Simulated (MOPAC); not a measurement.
**PM7 run of C2H9AlN2 (SMILES C[N](C)[AlH][NH2])**

What is the vertical ionisation energy of C2H9AlN2 at PM7? 

The calculation is run with MOPAC 23.2.5.

5 further runs of the same task are left out: 5 set aside as unsound or not needed.

## (1) Starting point

C2H9AlN2 has 14 atoms, charge 0, and is taken as a singlet. SMILES: `C[N](C)[AlH][NH2]`. The shape was relaxed beforehand at PM7. This is one conformer, not always the lowest.

Bond lengths: C1–N2 1.525 Å, N2–C3 1.454 Å, N2–Al4 1.752 Å, Al4–N5 1.693 Å, C1–H6 1.153 Å, C1–H7 1.104 Å, C1–H8 1.104 Å, C3–H9 1.109 Å, C3–H10 1.105 Å, C3–H11 1.105 Å, Al4–H12 1.613 Å, N5–H13 0.983 Å, N5–H14 1.091 Å. Some angles: C1–N2–C3 113.0°, C1–N2–Al4 94.1°, C3–N2–Al4 152.9°, N2–Al4–N5 148.2°, N2–C1–H6 108.2°, N2–C1–H7 111.5°, N2–C1–H8 111.5°, N2–C3–H9 108.9°, N2–C3–H10 112.2°, N2–C3–H11 112.2°.

## (2) Vibrational wavenumbers at PM7

File mol.mop:

```
PM7 FORCE THERMO(200,600,200) AUX(PRECISION=6) THREADS=1
job C2H9AlN2

C     -0.150022 1     0.913695 1    -0.903740 1
N     -0.468642 1    -0.428755 1    -0.254734 1
C     -1.503756 1    -1.168568 1    -0.957993 1
Al     0.701531 1    -0.226118 1     1.034015 1
N      1.891032 1     0.736354 1     1.759561 1
H      0.675072 1     1.427647 1    -0.283207 1
H     -1.034852 1     1.573351 1    -0.925527 1
H      0.215738 1     0.787202 1    -1.937586 1
H     -1.676850 1    -2.130193 1    -0.433992 1
H     -1.214798 1    -1.403424 1    -1.997894 1
H     -2.464180 1    -0.623349 1    -0.979054 1
H      0.649259 1    -1.530681 1     1.980917 1
H      2.496351 1     1.493799 1     1.921138 1
H      2.057817 1    -0.005506 1     2.541565 1
```

On the command line:

```console
mopac mol.mop
```

mol.out:

```text
MOPAC v23.2.5
PM7 CALCULATION RESULTS
[...]
           Empirical Formula: C2 H9 N2 Al  =    14 atoms
      MOLECULAR POINT GROUP   :   Cs
[...]
 DIPOLE           X         Y         Z       TOTAL
 POINT-CHG.    -2.556     0.707    -0.002     2.651
 HYBRID        -1.125    -0.295     0.001     1.163
 SUM           -3.680     0.411    -0.001     3.703
          GRADIENT NORM =   0.11110
[...]
          ZERO POINT ENERGY      67.523 KCAL/MOL
[...]
 FREQUENCY            85.90         N  2 -- C  3         +16.1% (404.5%)      0.0%
[...]
 FREQUENCY           153.54         C  3 -- H 11         +30.6% (356.3%)      0.1%
[...]
 FREQUENCY          2650.55         C  3 -- H 10         +48.9% ( 72.0%)     98.1%
[...]
 FREQUENCY          2723.10         C  1 -- H  7         +46.0% ( 67.3%)     97.2%
[...]
 FREQUENCY          2753.54         C  3 -- H  9         +34.6% ( 56.5%)     95.8%
[...]
 FREQUENCY          2869.89         N  5 -- H 13         +96.8% ( 99.3%)    100.0%
[...]
   TEMP. (K)   PARTITION FUNCTION   H.O.F.    ENTHALPY  HEAT CAPACITY ENTROPY
                                   KCAL/MOL   CAL/MOLE    CAL/K/MOL  CAL/K/MOL
 298.00  VIB.     0.3256D+02                  2893.3920    20.4966    16.6311
         ROT.     0.1397D+06                   888.2803     2.9808    26.5234
         INT.     0.4548D+07                  3781.6723    23.4774    43.1545
         TRA.     0.7993D+27                  1480.4672     4.9680    39.3377
         TOT.                      -28.721    5262.1395    28.4454    82.4922
 200.00  VIB.     0.6817D+01                  1217.5334    13.6802     9.9019
         ROT.     0.7680D+05                   596.1613     2.9808    25.3347
[...]
           FORCE CONSTANT IN CARTESIAN COORDINATES (Millidynes/A)
    ATOM   CHEMICAL       X               Y               Z
   NUMBER   SYMBOL  FORCE CONSTANT  FORCE CONSTANT  FORCE CONSTANT
      1       C        6.364135        6.748441        5.931415
      2       N        5.830196       11.188481        1.697425
      3       C        6.708139        7.648852        6.079266
      4      Al        5.914938        9.372187        1.198191
      5       N        6.310082        7.807938        1.241413
      6       H        1.509413        3.127780        0.556219
      7       H        1.300832        1.307577        2.783334
      8       H        1.301024        1.303854        2.786865
      9       H        4.038224        0.823391        0.555967
     10       H        0.856301        1.793785        2.795766
[...]
 * JOB ENDED NORMALLY *
[...]
```

It took 0.58 s on 1 thread of Arm Neoverse N1, shared host.

## (3) The doublet cation: a single-point energy at PM7

File calc.mop:

```
DOUBLET UHF DISP 1SCF CHARGE=1 PM7 THREADS=1 AUX(PRECISION=6)
C2H9AlN2 energy

C     -0.150022 +1     0.913695 +1    -0.903740 +1
N     -0.468642 +1    -0.428755 +1    -0.254734 +1
C     -1.503756 +1    -1.168568 +1    -0.957993 +1
Al     0.701531 +1    -0.226118 +1     1.034015 +1
N      1.891032 +1     0.736354 +1     1.759561 +1
H      0.675072 +1     1.427647 +1    -0.283207 +1
H     -1.034852 +1     1.573351 +1    -0.925527 +1
H      0.215738 +1     0.787202 +1    -1.937586 +1
H     -1.676850 +1    -2.130193 +1    -0.433992 +1
H     -1.214798 +1    -1.403424 +1    -1.997894 +1
H     -2.464180 +1    -0.623349 +1    -0.979054 +1
H      0.649259 +1    -1.530681 +1     1.980917 +1
H      2.496351 +1     1.493799 +1     1.921138 +1
H      2.057817 +1    -0.005506 +1     2.541565 +1
```

On the command line:

```console
mopac calc.mop
```

calc.out:

```text
MOPAC v23.2.5
PM7 CALCULATION RESULTS
[...]
           Empirical Formula: C2 H9 N2 Al  =    14 atoms
      MOLECULAR POINT GROUP   :   Cs
[...]
     SCF FIELD WAS ACHIEVED
[...]
                              SUM =        169.49148 KCAL/MOL = FINAL HEAT OF FORMATION
          TOTAL ENERGY            =       -797.51515 EV
          ELECTRONIC ENERGY       =      -2988.24905 EV
          CORE-CORE REPULSION     =       2190.73390 EV
          COSMO AREA              =        136.62 SQUARE ANGSTROMS
          COSMO VOLUME            =        126.63 CUBIC ANGSTROMS
          IONIZATION POTENTIAL    =         15.068757 EV
          ALPHA SOMO LUMO (EV)    =        -15.074 -4.018
          BETA  SOMO LUMO (EV)    =        -15.069 -8.015
          NO. OF ALPHA ELECTRONS  =         15
          NO. OF BETA  ELECTRONS  =         14
          MOLECULAR WEIGHT        =         88.0880         POINT GROUP:  Cs
[...]
                             CARTESIAN COORDINATES
   1    C       -0.150022000     0.913695000    -0.903740000
   2    N       -0.468642000    -0.428755000    -0.254734000
   3    C       -1.503756000    -1.168568000    -0.957993000
   4   Al        0.701531000    -0.226118000     1.034015000
   5    N        1.891032000     0.736354000     1.759561000
   6    H        0.675072000     1.427647000    -0.283207000
   7    H       -1.034852000     1.573351000    -0.925527000
   8    H        0.215738000     0.787202000    -1.937586000
   9    H       -1.676850000    -2.130193000    -0.433992000
  10    H       -1.214798000    -1.403424000    -1.997894000
  11    H       -2.464180000    -0.623349000    -0.979054000
  12    H        0.649259000    -1.530681000     1.980917000
  13    H        2.496351000     1.493799000     1.921138000
[...]
              NET ATOMIC CHARGES AND DIPOLE CONTRIBUTIONS
  ATOM NO.   TYPE          CHARGE      No. of ELECS.   s-Pop       p-Pop       d-Pop
    1          C          -0.308589        4.3086     1.05256     3.25603
    2          N           0.038157        4.9618     1.53515     3.42669
    3          C          -0.308187        4.3082     1.07464     3.23355
    4         Al           0.312297        2.6877     0.20925     1.57155     0.90690
    5          N          -0.545997        5.5460     1.50190     4.04410
    6          H           0.231538        0.7685     0.76846
    7          H           0.233818        0.7662     0.76618
    8          H           0.233839        0.7662     0.76616
    9          H           0.218476        0.7815     0.78152
   10          H           0.215992        0.7840     0.78401
   11          H           0.216367        0.7836     0.78363
   12          H          -0.175032        1.1750     1.17503
[...]
 DIPOLE           X         Y         Z       TOTAL
 POINT-CHG.    -1.930     1.639    -3.651     4.443
 HYBRID        -0.061     0.753    -0.662     1.005
 SUM           -1.990     2.392    -4.313     5.319
[...]
                    (S**2)  =    0.757188
[...]
 * JOB ENDED NORMALLY *
[...]
```

It took 0.06 s on 1 thread of Arm Neoverse N1, shared host.

## (4) Results

At PM7:

| quantity | value |
| --- | --- |
| run 2, PM7: heat of formation | -28.7 kcal/mol |
| run 2, PM7: lowest harmonic wavenumber | 86 cm⁻¹ |
| run 2, PM7: highest harmonic wavenumber | 2870 cm⁻¹ |
| run 2, PM7: zero-point energy | 282.5 kJ/mol |
| doublet cation: total energy | -29.30814 Eh |
| doublet cation: HOMO energy (over α and β) | -15.07 eV |
| doublet cation: LUMO energy (over α and β) | -8.02 eV |
| doublet cation: dispersion energy | -3.10 kJ/mol |
| doublet cation: heat of formation | 169.5 kcal/mol |
| doublet cation: ⟨S²⟩ | 0.757 |
| vertical ionisation energy (to the doublet cation) | 8.595 eV |

What this shows: Removing an electron at fixed nuclei costs 8.60 eV (198 kcal/mol). All 36 modes (run 2, PM7) are real, so the shape is a minimum at this level.
